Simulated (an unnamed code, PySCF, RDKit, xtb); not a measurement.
# C3H8N2SSi2: ranking a sample of isomers

A sample of isomers of C3H8N2SSi2 is drawn. Aim: find which of them has the lowest free energy at 298.15 K, then its properties. The sample is small against all isomers, and the most stable one of this formula need not be in it.

Plan: many cheap relaxations first (GFN2-xTB), then density-functional screening, relaxation at B3LYP-D3(BJ)/def2-SVP, vibrations (at GFN2-xTB) and a final energy. The numbers are computed, not measured.

### Step 1. Candidates

Isomers were taken from a list of plausible structures; this is a sample, not all of them. That gives 5 candidates.

```tsv
label	SMILES	spin
c475	N#C[Si@@H]1N[SiH2]CCS1	singlet
c627	[SiH3]N([SiH3])c1cncs1	singlet
c673	N#C[Si@]1(N)C[SiH2]SC1	singlet
c733	N[Si@H]([SiH3])c1cnsc1	singlet
c932	[SiH3]N([SiH3])c1cnsc1	singlet
```

Candidates are built by distance geometry, with a force field where one applies, in up to four conformers (letters a to d).

### Step 2. First filter: tight binding

All 11 starts are relaxed the same way. One of them, c733a (taken from a list of plausible isomers, embedded by distance geometry and MMFF94), in full:

start.xyz reads:

```xyz
16
c733a
C      0.558630    -0.691162    -1.359502
C     -0.290077    -0.826502    -2.434554
C      1.904706    -0.983613    -1.706693
N      1.270752     0.749492     1.022489
N      0.258626    -1.279555    -3.624031
S      1.889184    -1.439235    -3.374237
Si     0.043694    -0.168547     0.272083
Si    -0.568530    -2.024948     1.612271
H      0.925994     1.172717     1.887574
H      1.497013     1.555145     0.394871
H     -1.120515     0.774100     0.200649
H     -1.746091    -2.712781     0.927567
H      0.549332    -2.984451     1.693425
H     -1.066854    -1.514436     2.939595
H     -1.351417    -0.707648    -2.491545
H      2.770625    -1.007543    -1.126001
```

Run with:

```
$ xtb start.xyz --gfn 2 --opt
```

What it wrote, shortened:

```text
* xtb version 6.7.1
[...]
          :  # basis functions                  58          :
[...]
          :  # electrons                        44          :
[...]
          :  Hamiltonian                  GFN2-xTB          :
[...]
          :  net charge                          0          :
          :  unpaired electrons                  0          :
[...]
   *** convergence criteria satisfied after 15 iterations ***
[...]
   *** GEOMETRY OPTIMIZATION CONVERGED AFTER 15 ITERATIONS ***
[...]
   *** convergence criteria satisfied after 3 iterations ***
[...]
         ::                     SUMMARY                     ::
         :::::::::::::::::::::::::::::::::::::::::::::::::::::
         :: total energy             -23.034675290775 Eh    ::
         :: gradient norm              0.000756641894 Eh/a0 ::
         :: HOMO-LUMO gap              3.015998091098 eV    ::
         ::.................................................::
         :: SCC energy               -23.309686934785 Eh    ::
         :: -> isotropic ES            0.038034797975 Eh    ::
         :: -> anisotropic ES          0.004710602422 Eh    ::
         :: -> anisotropic XC          0.013216292414 Eh    ::
         :: -> dispersion             -0.015245626041 Eh    ::
         :: repulsion energy           0.275011644010 Eh    ::
         :: add. restraining           0.000000000000 Eh    ::
         :: total charge              -0.000000000000 e     ::
         :::::::::::::::::::::::::::::::::::::::::::::::::::::
[...]
        22        2.0000           -0.3669452              -9.9851 (HOMO)
        23                         -0.2561093              -6.9691 (LUMO)
[...]
          | TOTAL ENERGY              -23.034675290775 Eh   |
          | GRADIENT NORM               0.000756641894 Eh/α |
          | HOMO-LUMO GAP               3.015998091098 eV   |
           -------------------------------------------------
[...]
```

### Step 3. What the search left

11 of the 11 relaxations converged. 11 distinct structures remain:

```tsv
label	start	SMILES after	spin	energy (kcal/mol)
c627a	drawn	[SiH3]N([SiH3])c1cncs1	singlet	0.0
c932a	drawn	[SiH3]N([SiH3])c1cnsc1	singlet	5.2
c475b	drawn	N#C[Si@@H]1N[SiH2]CCS1	singlet	24.5
c475a	drawn	N#C[Si@@H]1N[SiH2]CCS1	singlet	24.7
c733a	drawn	N[Si@H]([SiH3])c1cnsc1	singlet	45.4
c733b	drawn	N[Si@H]([SiH3])c1cnsc1	singlet	45.5
c733d	drawn	N[Si@H]([SiH3])c1cnsc1	singlet	46.5
c733c	drawn	N[Si@H]([SiH3])c1cnsc1	singlet	46.6
c673c	drawn	N#C[Si@]1(N)C[SiH2]SC1	singlet	52.8
c673a	drawn	N#C[Si@]1(N)C[SiH2]SC1	singlet	53.0
c673b	drawn	N#C[Si@]1(N)C[SiH2]SC1	singlet	53.0
```

### Step 4. Screening with a density functional

A choice of the minima (the low ones first, few conformers of a pattern, up to a cap) and the lowest that fell apart get a single point at r2SCAN-D4/def2-SVP on the tight-binding geometry, and one at HF/STO-3G for comparison. The lowest singlets are also tried as triplets at the same geometry (label ending in t). The first, c627a:

input.yaml reads:

```yaml
crystal:
  periodic: [false, false, false]
  atoms:
    - {symbol: C, position_ang: [0.503473, -0.810243, 0.055221]}
    - {symbol: C, position_ang: [1.336688, -1.894395, 0.143173]}
    - {symbol: C, position_ang: [2.782992, -0.522978, -0.747940]}
    - {symbol: "N", position_ang: [-0.806338, -0.692667, 0.426524]}
    - {symbol: "N", position_ang: [2.595476, -1.707695, -0.309301]}
    - {symbol: S, position_ang: [1.382070, 0.518354, -0.645914]}
    - {symbol: Si, position_ang: [-1.569371, -2.090834, 1.162013]}
    - {symbol: Si, position_ang: [-1.573422, 0.853254, 0.115718]}
    - {symbol: H, position_ang: [-2.925893, -1.662463, 1.470074]}
    - {symbol: H, position_ang: [-1.553102, -3.185499, 0.191012]}
    - {symbol: H, position_ang: [-0.819038, -2.433003, 2.370411]}
    - {symbol: H, position_ang: [-1.518332, 1.102935, -1.324411]}
    - {symbol: H, position_ang: [-0.851590, 1.878059, 0.869612]}
    - {symbol: H, position_ang: [-2.939639, 0.689175, 0.588923]}
    - {symbol: H, position_ang: [1.063873, -2.856446, 0.533810]}
    - {symbol: H, position_ang: [3.704891, -0.159212, -1.152084]}
basis:
  gaussian:
    orbitals: def2-SVP
scf:
  lower_state_search: "off"
hamiltonian:
  xc: r2scan
  dispersion: d4
```

Run with:

```
$ dft run input.yaml --threads 4 --pin off --max-ram 7830MiB --events-out events.jsonl --progress --plain --runs-dir runs
```

What it wrote, shortened:

```text
Warning: RAYON_NUM_THREADS=4 ignored (pool sized by the plan → 4); use --threads N
Functional definition: r2SCAN
  name "r2SCAN"
[...]
1879 factors; their error is unknown
[...]
mean field -32793.42355562 eV, -1205.1360874880 hartree, gradient 2.4e-6 eV, S^2 0.000000; 0 other end points of the search recorded, 0 dependent functions left out
reference -32793.42356752 eV, -1205.1360879254 hartree; 42, 42 occupied and 122, 122 virtual orbitals, 1879 factors
Total energy: -32793.57441198 eV, -1205.1416313573 hartree
Checks for a lower state left out: stability, starts, cluster_reference, orbital_swaps, neighbouring_geometries, increment
```

It took 3.3 s on 4 threads of Arm Neoverse V1, shared host.

Relative energies in kcal/mol, each column from its lowest structure that stays in one piece:

```tsv
label	SMILES	spin	GFN2-xTB	HF/STO-3G	r2SCAN-D4/def2-SVP
c475b	N#C[Si@@H]1N[SiH2]CCS1	singlet	24.5	0.6	0.0
c475a	N#C[Si@@H]1N[SiH2]CCS1	singlet	24.7	0.0	0.4
c627a	[SiH3]N([SiH3])c1cncs1	singlet	0.0	59.5	40.8
c932a	[SiH3]N([SiH3])c1cnsc1	singlet	5.2	66.1	45.9
c475bt	N#C[Si@@H]1N[SiH2]CCS1	triplet	–	–	113.1
c627at	[SiH3]N([SiH3])c1cncs1	triplet	–	–	121.8
```

### Step 5. Refinement at B3LYP-D3(BJ)/def2-SVP

3 candidates are relaxed at B3LYP-D3(BJ)/def2-SVP (chosen among the lowest in one piece, one conformer a pattern). The first, c475b:

input.yaml reads:

```yaml
crystal:
  periodic: [false, false, false]
  atoms:
    - {symbol: C, position_ang: [-2.799923, -2.380888, 0.144075]}
    - {symbol: C, position_ang: [1.598717, -0.219751, 0.705705]}
    - {symbol: C, position_ang: [0.985063, -1.365257, 1.493864]}
    - {symbol: "N", position_ang: [-3.376362, -3.356053, -0.022642]}
    - {symbol: "N", position_ang: [-0.786599, -0.672725, -0.918705]}
    - {symbol: S, position_ang: [-0.651004, -0.934710, 2.195277]}
    - {symbol: Si, position_ang: [-1.850578, -0.793739, 0.433519]}
    - {symbol: Si, position_ang: [0.795979, 0.052049, -0.999419]}
    - {symbol: H, position_ang: [-2.793730, 0.300397, 0.623357]}
    - {symbol: H, position_ang: [-1.217091, -0.848922, -1.812731]}
    - {symbol: H, position_ang: [1.494645, -0.688637, -2.051343]}
    - {symbol: H, position_ang: [0.695575, 1.486658, -1.287125]}
    - {symbol: H, position_ang: [1.540446, 0.686065, 1.311512]}
    - {symbol: H, position_ang: [2.661755, -0.431604, 0.573817]}
    - {symbol: H, position_ang: [1.587846, -1.609502, 2.369621]}
    - {symbol: H, position_ang: [0.867968, -2.261518, 0.886130]}
basis:
  gaussian:
    orbitals: def2-SVP
hamiltonian:
  xc: {name: B3LYP}
  dispersion: d3bj
scf:
  lower_state_search: "off"
relax:
  f_tol: 0.006
```

Run with:

```
$ dft run input.yaml --threads 4 --pin off --max-ram 7830MiB --events-out events.jsonl --progress --plain --runs-dir runs
```

What it wrote:

```text
Warning: RAYON_NUM_THREADS=4 ignored (pool sized by the plan → 4); use --threads N
The last accepted step is kept in runs//last_step.txt (removed where the run ends without a failure and the disk answers)
Functional definition: B3LYP
  name "B3LYP"
  parameter a0 = 0.2
  parameter ax = 0.72
  parameter ac = 0.81
  exchange = (1 - a0 - ax)*slater_x + ax*b88_x + a0*exact_x
  correlation = (1 - ac)*vwn_rpa_c + ac*lyp_c
these checks for a lower state are left out or cut short: stability, starts, cluster_reference, orbital_swaps, neighbouring_geometries, increment
1771 factors; integrals over basis functions are off by at most 5.9e-4 eV
mean field evaluation 1: about -32788.4045 eV, gradient 7.9e1 eV
mean field evaluation 2: about -32766.0124 eV, gradient 1.2e2 eV
mean field evaluation 4: about -32801.9109 eV, gradient 1.3e1 eV
mean field evaluation 8: about -32802.2876 eV, gradient 3.2e-1 eV
mean field evaluation 16: about -32802.2878 eV, gradient 5.3e-5 eV
mean field -32802.28783066 eV, -1205.4618435876 hartree, gradient 3.2e-6 eV, S^2 0.000000; 0 other end points of the search recorded, 0 dependent functions left out
the calculation of the forces begins
reference -32802.28814146 eV, -1205.4618550093 hartree; 42, 42 occupied and 122, 122 virtual orbitals, 1771 factors
relax step   1: F+E_penalty+E_count = -32803.30036808 eV  Δ(F+E_penalty+E_count) = +0.000e0 eV  max|allowed force component| = 1.940e0 eV/Å  Δτ_max = 0.0000 Å  (17 SCF iters, accepted)
these checks for a lower state are left out or cut short: stability, starts, cluster_reference, orbital_swaps, neighbouring_geometries, increment
1771 factors; integrals over basis functions are off by at most 6.3e-4 eV
mean field -32802.40972981 eV, -1205.4663232986 hartree, gradient 1.4e-6 eV, S^2 0.000000; 0 other end points of the search recorded, 0 dependent functions left out
the calculation of the forces begins
reference -32802.41004362 eV, -1205.4663348308 hartree; 42, 42 occupied and 122, 122 virtual orbitals, 1771 factors
relax step   2: F+E_penalty+E_count = -32803.41205624 eV  Δ(F+E_penalty+E_count) = -1.117e-1 eV  max|allowed force component| = 2.226e-1 eV/Å  Δτ_max = 0.1106 Å  (22 SCF iters, accepted)
these checks for a lower state are left out or cut short: stability, starts, cluster_reference, orbital_swaps, neighbouring_geometries, increment
1771 factors; integrals over basis functions are off by at most 6.5e-4 eV
mean field evaluation 32: about -32802.4227 eV, gradient 3.8e-4 eV
mean field -32802.42268306 eV, -1205.4667993216 hartree, gradient 1.2e-6 eV, S^2 0.000000; 0 other end points of the search recorded, 0 dependent functions left out
the calculation of the forces begins
reference -32802.42299829 eV, -1205.4668109063 hartree; 42, 42 occupied and 122, 122 virtual orbitals, 1771 factors
relax step   3: F+E_penalty+E_count = -32803.42271207 eV  Δ(F+E_penalty+E_count) = -1.066e-2 eV  max|allowed force component| = 2.296e-1 eV/Å  Δτ_max = 0.0506 Å  (22 SCF iters, accepted)
[... from here on, the SCF cycles and remarks between the steps are left out ...]
relax step   4: F+E_penalty+E_count = -32803.42911357 eV  Δ(F+E_penalty+E_count) = -6.402e-3 eV  max|allowed force component| = 1.115e-1 eV/Å  Δτ_max = 0.0867 Å  (20 SCF iters, accepted)
relax step   5: F+E_penalty+E_count = -32803.43729712 eV  Δ(F+E_penalty+E_count) = -8.184e-3 eV  max|allowed force component| = 8.868e-2 eV/Å  Δτ_max = 0.0896 Å  (21 SCF iters, accepted)
relax step   6: F+E_penalty+E_count = -32803.44320477 eV  Δ(F+E_penalty+E_count) = -5.908e-3 eV  max|allowed force component| = 2.608e-1 eV/Å  Δτ_max = 0.1661 Å  (20 SCF iters, accepted)
relax step   7: F+E_penalty+E_count = -32803.44583679 eV  Δ(F+E_penalty+E_count) = -2.632e-3 eV  max|allowed force component| = 1.675e-1 eV/Å  Δτ_max = 0.0432 Å  (22 SCF iters, accepted)
relax step   8: F+E_penalty+E_count = -32803.44877987 eV  Δ(F+E_penalty+E_count) = -2.943e-3 eV  max|allowed force component| = 5.176e-2 eV/Å  Δτ_max = 0.0942 Å  (21 SCF iters, accepted)
relax step   9: F+E_penalty+E_count = -32803.44950538 eV  Δ(F+E_penalty+E_count) = -7.255e-4 eV  max|allowed force component| = 3.284e-2 eV/Å  Δτ_max = 0.0632 Å  (21 SCF iters, accepted)
relax step  10: F+E_penalty+E_count = -32803.44948099 eV  Δ(F+E_penalty+E_count) = +2.439e-5 eV  max|allowed force component| = 6.418e-2 eV/Å  Δτ_max = 0.0708 Å  (21 SCF iters, rejected (line search))
relax step  11: F+E_penalty+E_count = -32803.44996940 eV  Δ(F+E_penalty+E_count) = -4.640e-4 eV  max|allowed force component| = 1.965e-2 eV/Å  Δτ_max = 0.0346 Å  (22 SCF iters, accepted)
relax step  12: F+E_penalty+E_count = -32803.45020802 eV  Δ(F+E_penalty+E_count) = -2.386e-4 eV  max|allowed force component| = 1.558e-2 eV/Å  Δτ_max = 0.0301 Å  (22 SCF iters, accepted)
relax step  13: F+E_penalty+E_count = -32803.45040866 eV  Δ(F+E_penalty+E_count) = -2.006e-4 eV  max|allowed force component| = 3.189e-2 eV/Å  Δτ_max = 0.0229 Å  (22 SCF iters, accepted)
relax step  14: F+E_penalty+E_count = -32803.45087033 eV  Δ(F+E_penalty+E_count) = -4.617e-4 eV  max|allowed force component| = 9.003e-2 eV/Å  Δτ_max = 0.0552 Å  (21 SCF iters, accepted)
relax step  15: F+E_penalty+E_count = -32803.45129180 eV  Δ(F+E_penalty+E_count) = -4.215e-4 eV  max|allowed force component| = 1.046e-1 eV/Å  Δτ_max = 0.0429 Å  (21 SCF iters, accepted)
relax step  16: F+E_penalty+E_count = -32803.45191825 eV  Δ(F+E_penalty+E_count) = -6.264e-4 eV  max|allowed force component| = 9.857e-2 eV/Å  Δτ_max = 0.0633 Å  (21 SCF iters, accepted)
relax step  17: F+E_penalty+E_count = -32803.45256889 eV  Δ(F+E_penalty+E_count) = -6.506e-4 eV  max|allowed force component| = 7.380e-2 eV/Å  Δτ_max = 0.0404 Å  (22 SCF iters, accepted)
relax step  18: F+E_penalty+E_count = -32803.45285467 eV  Δ(F+E_penalty+E_count) = -2.858e-4 eV  max|allowed force component| = 1.234e-1 eV/Å  Δτ_max = 0.1154 Å  (20 SCF iters, accepted)
relax step  19: F+E_penalty+E_count = -32803.45379904 eV  Δ(F+E_penalty+E_count) = -9.444e-4 eV  max|allowed force component| = 9.160e-2 eV/Å  Δτ_max = 0.0237 Å  (23 SCF iters, accepted)
relax step  20: F+E_penalty+E_count = -32803.45496152 eV  Δ(F+E_penalty+E_count) = -1.162e-3 eV  max|allowed force component| = 1.335e-2 eV/Å  Δτ_max = 0.0227 Å  (22 SCF iters, accepted)
relax step  21: F+E_penalty+E_count = -32803.45498681 eV  Δ(F+E_penalty+E_count) = -2.529e-5 eV  max|allowed force component| = 1.108e-2 eV/Å  Δτ_max = 0.0096 Å  (15 SCF iters, accepted)
relax step  22: F+E_penalty+E_count = -32803.45501218 eV  Δ(F+E_penalty+E_count) = -2.536e-5 eV  max|allowed force component| = 1.691e-2 eV/Å  Δτ_max = 0.0175 Å  (23 SCF iters, accepted)
relax step  23: F+E_penalty+E_count = -32803.45507642 eV  Δ(F+E_penalty+E_count) = -6.424e-5 eV  max|allowed force component| = 6.285e-3 eV/Å  Δτ_max = 0.0074 Å  (14 SCF iters, accepted)
relax step  24: F+E_penalty+E_count = -32803.45509288 eV  Δ(F+E_penalty+E_count) = -1.646e-5 eV  max|allowed force component| = 3.843e-3 eV/Å  Δτ_max = 0.0069 Å  (14 SCF iters, accepted)
these checks for a lower state are left out or cut short: stability, starts, cluster_reference, orbital_swaps, neighbouring_geometries, increment
1771 factors; integrals over basis functions are off by at most 7.0e-4 eV
mean field -32802.43642554 eV, -1205.4673043488 hartree, gradient 2.0e-6 eV, S^2 0.000000; 0 other end points of the search recorded, 0 dependent functions left out
the calculation of the forces begins
reference -32802.43673618 eV, -1205.4673157645 hartree; 42, 42 occupied and 122, 122 virtual orbitals, 1771 factors
relax step  25: F+E_penalty+E_count = -32803.45510002 eV  Δ(F+E_penalty+E_count) = -7.145e-6 eV  max|allowed force component| = 3.335e-3 eV/Å  Δτ_max = 0.0074 Å  (14 SCF iters, accepted)
Total energy: -32803.45541066 eV, -1205.5047513611 hartree
Atom 0 at    -2.498426    -2.495255     0.286426 Å, force    -0.003335     0.000545     0.000098 eV/Å
Atom 1 at     1.668725    -0.459718     0.603446 Å, force     0.002066    -0.000885    -0.000603 eV/Å
Atom 2 at     0.804028    -1.300978     1.543648 Å, force    -0.001090    -0.000377    -0.001165 eV/Å
Atom 3 at    -2.838092    -3.604438     0.226879 Å, force     0.002294    -0.000140     0.000055 eV/Å
Atom 4 at    -0.858934    -0.497295    -0.989454 Å, force    -0.001596    -0.001369     0.000083 eV/Å
Atom 5 at    -0.722256    -0.401809     2.118355 Å, force    -0.001189     0.000456     0.000800 eV/Å
Atom 6 at    -1.897762    -0.723966     0.368573 Å, force     0.001293    -0.001329     0.000410 eV/Å
Atom 7 at     0.761410     0.188202    -0.943187 Å, force     0.000489     0.000978     0.001141 eV/Å
Atom 8 at    -3.113124     0.120854     0.459474 Å, force     0.000332     0.000515     0.000503 eV/Å
Atom 9 at    -1.185190    -0.833487    -1.893459 Å, force     0.000883     0.000337    -0.001092 eV/Å
Atom 10 at     1.439773    -0.250328    -2.196791 Å, force     0.000225    -0.000325     0.000530 eV/Å
Atom 11 at     0.746574     1.680000    -0.924572 Å, force     0.000071     0.000670    -0.000401 eV/Å
Atom 12 at     2.074071     0.406471     1.152080 Å, force    -0.000397    -0.000531    -0.000714 eV/Å
Atom 13 at     2.536593    -1.063066     0.281892 Å, force    -0.000509     0.000447     0.000511 eV/Å
Atom 14 at     1.338666    -1.552618     2.470672 Å, force     0.000511     0.000097    -0.000345 eV/Å
Atom 15 at     0.496651    -2.250706     1.080929 Å, force    -0.000048     0.000910     0.000188 eV/Å
Dipole moment:     0.527517     0.421754    -0.225341 e Å
Checks for a lower state left out: stability, starts, cluster_reference, orbital_swaps, neighbouring_geometries, increment
```

Wall time 92 s (4 threads of Arm Neoverse V1, shared host).

Energy change by step (eV): 0.0000, -0.1117, -0.1223, -0.1287, -0.1369, -0.1428, -0.1455, -0.1484, -0.1491, -0.1491, -0.1496, -0.1498, -0.1500, -0.1505, -0.1509, -0.1516, -0.1522, -0.1525, -0.1534, -0.1546, -0.1546, -0.1546, -0.1547, -0.1547, -0.1547.

After the run. Bond lengths: C2–C3 1.530 Å, C1–N4 1.162 Å, C3–S6 1.862 Å, C1–Si7 1.872 Å, N5–Si7 1.725 Å, S6–Si7 2.132 Å, C2–Si8 1.907 Å, N5–Si8 1.760 Å, Si7–H9 1.483 Å, N5–H10 1.018 Å, Si8–H11 1.491 Å, Si8–H12 1.492 Å, C2–H13 1.103 Å, C2–H14 1.105 Å, C3–H15 1.099 Å, C3–H16 1.100 Å. Some angles: C2–C3–S6 112.8°, C3–C2–Si8 114.6°, N4–C1–Si7 178.2°, C3–S6–Si7 97.2°, C1–Si7–N5 106.4°, C1–Si7–S6 110.8°, N5–Si7–S6 107.1°, Si7–N5–Si8 125.8°, C2–Si8–N5 109.1°, C2–C3–H15 111.7°.

(Continued in part 2 of 3.)
